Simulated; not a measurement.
# Cs4In: one candidate of a structure search, part 2 of 2

Where does this trial cell of Cs4In go when cell and atoms are let free?

DFT PBE, scalar-relativistic, plane waves, PAW. The steps go on from the part before.

## (4) Relaxation on the finer mesh

The end of the coarse run is made exact in the group found at a tolerance of 0.06 Å and reduced to its primitive cell.

Input file input.yaml:

```yaml
crystal:
  lattice:
    - [-4.8106104647, 4.8106104647, 4.8106104647]
    - [4.8106104647, -4.8106104647, 4.8106104647]
    - [4.8106104647, 4.8106104647, -4.8106104647]
  atoms:
    - { symbol: Cs, position: [0.5, 0.5, 0.5] }
    - { symbol: Cs, position: [0.0, 0.0, 0.5] }
    - { symbol: Cs, position: [0.0, 0.5, 0.0] }
    - { symbol: Cs, position: [0.5, 0.0, 0.0] }
    - { symbol: In, position: [0.0, 0.0, 0.0] }
basis:
  ecutwfc: 420
kpoints:
  mp_grid: { grid: [6, 6, 6] }
hamiltonian:
  xc: pbe
scf:
  occupations: { method: gaussian, width: 0.1 }
output:
  forces: true
  stress: true
  eigenvalues: true
relax:
  adjacent_minimum: "off"
  f_tol: 0.01
  max_steps: 80
  cell: { stress_tol: 0.05 }
```

Launch:

```
dft run input.yaml --threads 1 --pin off --max-ram 2560MiB --backend cpu --events-out ev --progress --plain --runs-dir out
```

Log (excerpt; [...] marks lines left out):

```text
Warning: RAYON_NUM_THREADS=1 ignored (pool sized by the plan → 1); use --threads N
[...]
Pseudopotentials: kind: paw
Pseudopotential: Cs, paw, valence charge 9, recommended cutoff 420 eV (normal), Cs.paw
Pseudopotential: In, paw, valence charge 13, recommended cutoff 420 eV (normal), In.paw
Functional definition: PBE
[...]
Crystal: 5 atoms, lattice volume = 445.308 Å³
Basis set: ecut = 420 eV, 8685 PW (Γ), exchange–correlation on 120×120×120 points (8 copies of the dense FFT grid, shifted against one another)
Bands: 30, of which v1, the nominal top of the filled ones, is band 25 counted from 1 (24 counted from 0)
Symmetry: 48 space group operations
Space group: Im-3m (ITA 229), of the structure as read, at distance tolerance 7.6e-5 Å
k-points: 16 of 216
[...]
SCF iter   1: F=—  HF=-28282.406983 eV  |F-HF|=—  |Δ(HF+E_count)|=         —  Δρ=2.23e-2  dr2=9.06e0  ethr=1.77e-3  ⟨swp⟩=10.7  Hψ=2470  notcnv=0
[...]
  atom   4  Cs     0.00000000    -0.00000000     0.00000000
  atom   5  In    -0.00000000     0.00000000    -0.00000000
[...]
--- Stress (GPa, compression-positive) ---
        0.036372      -0.000000      -0.000000
       -0.000000       0.036372      -0.000000
       -0.000000      -0.000000       0.036372
  P = ⅓ Tr σ = 0.0364 GPa (0.364 kbar)
--- Band table (eV; the first three rows and the last of 16) ---
[...]
--- Relaxed structure (1 steps of the walk, 1 accepted, 1 SCFs on fresh bases) ---
  F+E_penalty+E_count = -28280.52782543 eV   max|allowed force component| = 4.891e-30 eV/Å   (the final SCF, on the basis selected at the relaxed cell)
  cell:  # Å, volume = 445.3081 Å³
    - [-4.8106104647, 4.8106104647, 4.8106104647]
    - [4.8106104647, -4.8106104647, 4.8106104647]
    - [4.8106104647, 4.8106104647, -4.8106104647]
  atoms:
    - { symbol: Cs, position: [0.5, 0.5, 0.5] }
    - { symbol: Cs, position: [0.0, 0.0, 0.5] }
    - { symbol: Cs, position: [0.0, 0.5, 0.0] }
    - { symbol: Cs, position: [0.5, 0.0, 0.0] }
    - { symbol: In, position: [0.0, 0.0, 0.0] }
```

Wall time 43 s (1 thread of Arm Neoverse V1, shared host); peak memory 0.67 GiB.

The steps of the relaxation:

```
step  E - E(step 1) (eV/cell)  largest force component (eV/Å)  pressure (GPa)  volume (Å³)
   1                   0.0000                          0.0000            0.04       445.31
   2                   0.0000                          0.0000            0.04       445.31
```

Step 1 is the start. Step 2 repeats the geometry before it on a plane-wave basis chosen anew for that cell, so its energy need not be comparable with the rows above.

Lengths and angles in the start's conventional setting:

|  | before | after | change |
| --- | --- | --- | --- |
| a (Å) | 9.621 | 9.621 | 0.0 % |
| b (Å) | 9.621 | 9.621 | 0.0 % |
| c (Å) | 9.621 | 9.621 | 0.0 % |
| volume (Å³/atom) | 89.06 | 89.06 | 0.0 % |
| shortest distance (Å) | 4.166 | 4.166 | 0.0 % |
| space group (0.01 Å) | Im-3m | Im-3m | same |

The run keeps the 48 symmetry operations of the start, so it could not have lowered the symmetry.

## (5) Variant: ecutwfc 800 eV, scf.algorithm density_mixing, mixing.algorithm anderson, mixing.beta 0.9

Changes to input.yaml since step 4:

```diff
@@ -12,3 +12,3 @@
 basis:
-  ecutwfc: 420
+  ecutwfc: "800 eV"
 kpoints:
@@ -19,10 +19,7 @@
   occupations: { method: gaussian, width: 0.1 }
+  algorithm: density_mixing
+  mixing: { algorithm: anderson, beta: 0.9 }
 output:
   forces: true
+  eigenvalues: true
   stress: true
-  eigenvalues: true
-relax:
-  adjacent_minimum: "off"
-  f_tol: 0.01
-  max_steps: 80
-  cell: { stress_tol: 0.05 }
```

Launch:

```
dft run input.yaml --threads 1 --pin off --max-ram 2560MiB --backend cpu --events-out ev --progress --plain --runs-dir out
```

Log (excerpt; [...] marks lines left out):

```text
Warning: RAYON_NUM_THREADS=1 ignored (pool sized by the plan → 1); use --threads N
[...]
Pseudopotentials: kind: paw
Pseudopotential: Cs, paw, valence charge 9, recommended cutoff 420 eV (normal), Cs.paw
Pseudopotential: In, paw, valence charge 13, recommended cutoff 420 eV (normal), In.paw
Functional definition: PBE
[...]
Crystal: 5 atoms, lattice volume = 445.308 Å³
Basis set: ecut = 800 eV, 22879 PW (Γ), exchange–correlation on 160×160×160 points (8 copies of the dense FFT grid, shifted against one another)
Bands: 30, of which v1, the nominal top of the filled ones, is band 25 counted from 1 (24 counted from 0)
Symmetry: 48 space group operations
Space group: Im-3m (ITA 229), of the structure as read, at distance tolerance 7.6e-5 Å
k-points: 16 of 216
[...]
SCF iter   1: F=—  HF=-28282.413215 eV  |F-HF|=—  |Δ(HF+E_count)|=         —  Δρ=2.22e-2  dr2=9.05e0  ethr=1.77e-3  ⟨swp⟩=11.6  Hψ=2616  notcnv=0
[...]
SCF converged after 11 iterations
Stability not checked: this state was not tested for a lower state beside it, because the mixer in use, unlike msr1, does not test its closes by its own steps (another_mixer; see scf.mixing.algorithm and scf.lower_state_search)
Free energy (F): -28280.529785 eV
[...]
E sigma→0 (E₀):  -28280.512467 eV
Entropy (-TS):   -0.034636 eV (-6.927 meV/atom)
Fermi energy:    2.940524 eV
[...]
--- Forces (eV/Å), atoms counted from 1 ---
  atom   1  Cs    -0.00000000     0.00000000     0.00000000
  atom   2  Cs     0.00000000     0.00000000    -0.00000000
  atom   3  Cs     0.00000000    -0.00000000    -0.00000000
  atom   4  Cs     0.00000000    -0.00000000    -0.00000000
  atom   5  In    -0.00000000     0.00000000     0.00000000
[...]
--- Stress (GPa, compression-positive) ---
        0.036332       0.000000       0.000000
        0.000000       0.036332       0.000000
        0.000000       0.000000       0.036332
  P = ⅓ Tr σ = 0.0363 GPa (0.363 kbar)
--- Band table (eV; the first three rows and the last of 16) ---
[...]
```

Run time: 52 s. Hardware: 1 thread of Arm Neoverse V1, shared host; peak memory 1.2 GiB.

| run | ending | energy change | pressure (GPa) | gap (eV) | force (eV/Å) | cycles | time |
| --- | --- | --- | --- | --- | --- | --- | --- |
| step 4 | converged | 0 | 0.0 | 0.00 | 0.00 | - | 43 s |
| variant | converged | -0.4 meV/atom | 0.0 | 0.00 | 0.00 | 11 | 52 s |

Changing the cutoff, solver and mixing leaves the energy as it was (-0.4 meV/atom).

## (6) Results

What follows sums up all 2 parts. Changes of volume or cell count from the first structure of part 1.

| quantity | value |
| --- | --- |
| symmetry at the end (tolerance 0.05 Å) | space group Im-3m (No. 229) |
| conventional cell | a = 9.621 Å, b = 9.621 Å, c = 9.621 Å, α = 90.00°, β = 90.00°, γ = 90.00° |
| volume | 89.06 Å³/atom |
| energy over the elements | +0.08 eV/atom |
| gap on the mesh | none (metal) |

**Reading.** The space group Im-3m (No. 229) is kept, and the volume per atom grows by 88.6 % from the first guess. The formation energy is positive, so the separate elements lie lower. No finished test with a distortion of lower symmetry is shown, so the end may be a saddle point.
